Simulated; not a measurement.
# H started in the widest void in zincblende GaP, 65 atoms, charge +1, part 2 of 2

PAW.

**5. Single point with HSE06**

The input, in.yaml:

```yaml
crystal:
  lattice:
    - [10.876976, 0.000000, 0.000000]
    - [0.000000, 10.876976, 0.000000]
    - [0.000000, 0.000000, 10.876976]
  atoms:
    - { symbol: Ga, position: [0.001406, 0.001009, 0.998493] }
    - { symbol: Ga, position: [0.997573, 0.998951, 0.496922] }
    - { symbol: Ga, position: [0.001554, 0.501882, 0.997281] }
    - { symbol: Ga, position: [0.998063, 0.503775, 0.498318] }
    - { symbol: Ga, position: [0.501630, 0.001526, 0.998253] }
    - { symbol: Ga, position: [0.503470, 0.000331, 0.500860] }
    - { symbol: Ga, position: [0.501872, 0.501618, 0.997826] }
    - { symbol: Ga, position: [0.503223, 0.502870, 0.495421] }
    - { symbol: Ga, position: [0.251757, 0.251590, 0.998191] }
    - { symbol: Ga, position: [0.223176, 0.252811, 0.499257] }
    - { symbol: Ga, position: [0.250757, 0.751891, 0.998351] }
    - { symbol: Ga, position: [0.251758, 0.751728, 0.498053] }
    - { symbol: Ga, position: [0.749818, 0.251343, 0.997914] }
    - { symbol: Ga, position: [0.751359, 0.251620, 0.498082] }
    - { symbol: Ga, position: [0.751511, 0.751520, 0.997980] }
    - { symbol: Ga, position: [0.749820, 0.751448, 0.497809] }
    - { symbol: Ga, position: [0.248741, 0.002635, 0.249101] }
    - { symbol: Ga, position: [0.253541, 0.999606, 0.750022] }
    - { symbol: Ga, position: [0.253543, 0.503569, 0.246059] }
    - { symbol: Ga, position: [0.248470, 0.501822, 0.748286] }
    - { symbol: Ga, position: [0.750945, 0.001200, 0.247659] }
    - { symbol: Ga, position: [0.751982, 0.000207, 0.749234] }
    - { symbol: Ga, position: [0.751980, 0.502771, 0.246669] }
    - { symbol: Ga, position: [0.751502, 0.501627, 0.748087] }
    - { symbol: Ga, position: [0.997574, 0.250468, 0.245400] }
    - { symbol: Ga, position: [0.998063, 0.251863, 0.750229] }
    - { symbol: Ga, position: [0.001404, 0.752040, 0.247466] }
    - { symbol: Ga, position: [0.001556, 0.750828, 0.748336] }
    - { symbol: Ga, position: [0.503457, 0.254398, 0.246802] }
    - { symbol: Ga, position: [0.503229, 0.248972, 0.749330] }
    - { symbol: Ga, position: [0.501633, 0.751800, 0.247976] }
    - { symbol: Ga, position: [0.501873, 0.751370, 0.748075] }
    - { symbol: P, position: [0.126038, 0.127338, 0.122953] }
    - { symbol: P, position: [0.120411, 0.120554, 0.627845] }
    - { symbol: P, position: [0.126030, 0.626559, 0.122613] }
    - { symbol: P, position: [0.126254, 0.626210, 0.621739] }
    - { symbol: P, position: [0.625637, 0.126258, 0.123320] }
    - { symbol: P, position: [0.628304, 0.125703, 0.623948] }
    - { symbol: P, position: [0.625939, 0.626997, 0.122491] }
    - { symbol: P, position: [0.625864, 0.625874, 0.623249] }
    - { symbol: P, position: [0.376497, 0.376699, 0.122310] }
    - { symbol: P, position: [0.377857, 0.371030, 0.617489] }
    - { symbol: P, position: [0.376478, 0.878016, 0.124470] }
    - { symbol: P, position: [0.376494, 0.875854, 0.623155] }
    - { symbol: P, position: [0.875225, 0.377080, 0.121024] }
    - { symbol: P, position: [0.875869, 0.376419, 0.622874] }
    - { symbol: P, position: [0.876127, 0.876435, 0.122891] }
    - { symbol: P, position: [0.875226, 0.874569, 0.623534] }
    - { symbol: P, position: [0.379699, 0.132012, 0.378478] }
    - { symbol: P, position: [0.376321, 0.126331, 0.873601] }
    - { symbol: P, position: [0.376322, 0.627148, 0.372783] }
    - { symbol: P, position: [0.376594, 0.625484, 0.871940] }
    - { symbol: P, position: [0.875148, 0.126280, 0.372732] }
    - { symbol: P, position: [0.875242, 0.125695, 0.874532] }
    - { symbol: P, position: [0.875241, 0.628074, 0.372151] }
    - { symbol: P, position: [0.876225, 0.626363, 0.872817] }
    - { symbol: P, position: [0.120409, 0.381395, 0.367005] }
    - { symbol: P, position: [0.126253, 0.375277, 0.872672] }
    - { symbol: P, position: [0.126037, 0.876494, 0.373803] }
    - { symbol: P, position: [0.126033, 0.876155, 0.873015] }
    - { symbol: P, position: [0.628303, 0.377485, 0.372163] }
    - { symbol: P, position: [0.625869, 0.376791, 0.872336] }
    - { symbol: P, position: [0.625642, 0.876855, 0.372715] }
    - { symbol: P, position: [0.625937, 0.876032, 0.873459] }
    - { symbol: H, position: [0.390283, 0.252006, 0.498487] }
  symmetry: { detect: false }
kpoints:
  mp_grid: { grid: [1, 1, 1], shift: [0.25, 0.25, 0.25] }
hamiltonian:
  xc: hse06
total_charge: 1
scf:
  occupations: { method: fermi_dirac, width: 0.01 }
output:
  forces: true
  eigenvalues: true
  populations: true
  charged_corrections: { epsilon: 11.1 }
  eigenstates: { kpoints: [[0.25, 0.25, 0.25]], e_range: [-6.0, 6.0], localisation: true }
```

Launch:

```bash
dft run in.yaml --threads 8 --pin off --max-ram 118750MiB --runs-dir r --events-out ev --progress --plain --backend cuda --devices 0, --max-vram 170GiB
```

Only the run's report was kept, not its log:

```
                   item             value
            plane waves             25269
               k points                 1
                  bands               353
              electrons               576
         SCF iterations                22
   outer exchange loops                 2
       free energy (eV)      -145321.0933
E at zero smearing (eV)      -145321.0933
      Fermi energy (eV)             7.651
   largest force (eV/Å)  0.139 on atom 65
     monopole term (eV)             0.169
```

Wall time 21 s (1 × NVIDIA GB200 with 8 threads of Arm Neoverse-V2, shared host); peak host memory 4.1 GiB.

Spacing of the frontier levels at the single k point (¼, ¼, ¼): 2.34 eV (6.481 to 8.818 eV).

The states next to the gap (eigenstates.tsv), from the top filled level:

```
level (eV)  spin  filling  atoms sharing it  main element  its share  largest atom
     -0.52  both     2.00              47.8             P       0.71             –
     -0.52  both     2.00              47.9             P       0.71             –
     -0.50  both     2.00              46.3             P       0.71             –
     -0.01  both     2.00              51.6             P       0.74             –
      0.00  both     2.00              52.0             P       0.74             –
      2.34  both     0.00              16.9             P       0.43    H65 (0.16)
      2.83  both     0.00              58.6            Ga       0.53             –
      2.89  both     0.00              63.7            Ga       0.52             –
```

**6. Outcome**

The summary covers parts 1 to 2.

| level | time | top filled to lowest empty (eV) |
| --- | --- | --- |
| PBEsol, relaxation | 11 s (GPU) | 1.68 |
| HSE06 | 22 s (GPU) | 2.55 |
| HSE06, at the band's top | 21 s (GPU) | 2.34 |

| quantity | value |
| --- | --- |
| relaxation | 15 recorded steps, 2.09 eV gained |
| largest shift | 2.17 Å (H65) |
| barrier forwards, backwards | 0.44, 0.53 eV |
| jump | H by 3.20 Å |
| band iterations | 11 |
| top less start by HSE06 | 0.65 eV |

The relaxation lowers the energy by 2.09 eV; the largest shift is 2.17 Å (H65). The PBEsol barrier is 0.44 eV forwards and 0.53 eV back, about 17 times kT at 300 K, without charge corrections. The cell's size and k points aren't converged for it. The program's check left the order of the top open. On the same two geometries HSE06 gives 0.65 eV. At the same k points, PBEsol gives a spacing 0.86 eV smaller than the 2.55 eV of HSE06. In a defect cell this spacing can involve defect levels, so it need not be the gap.
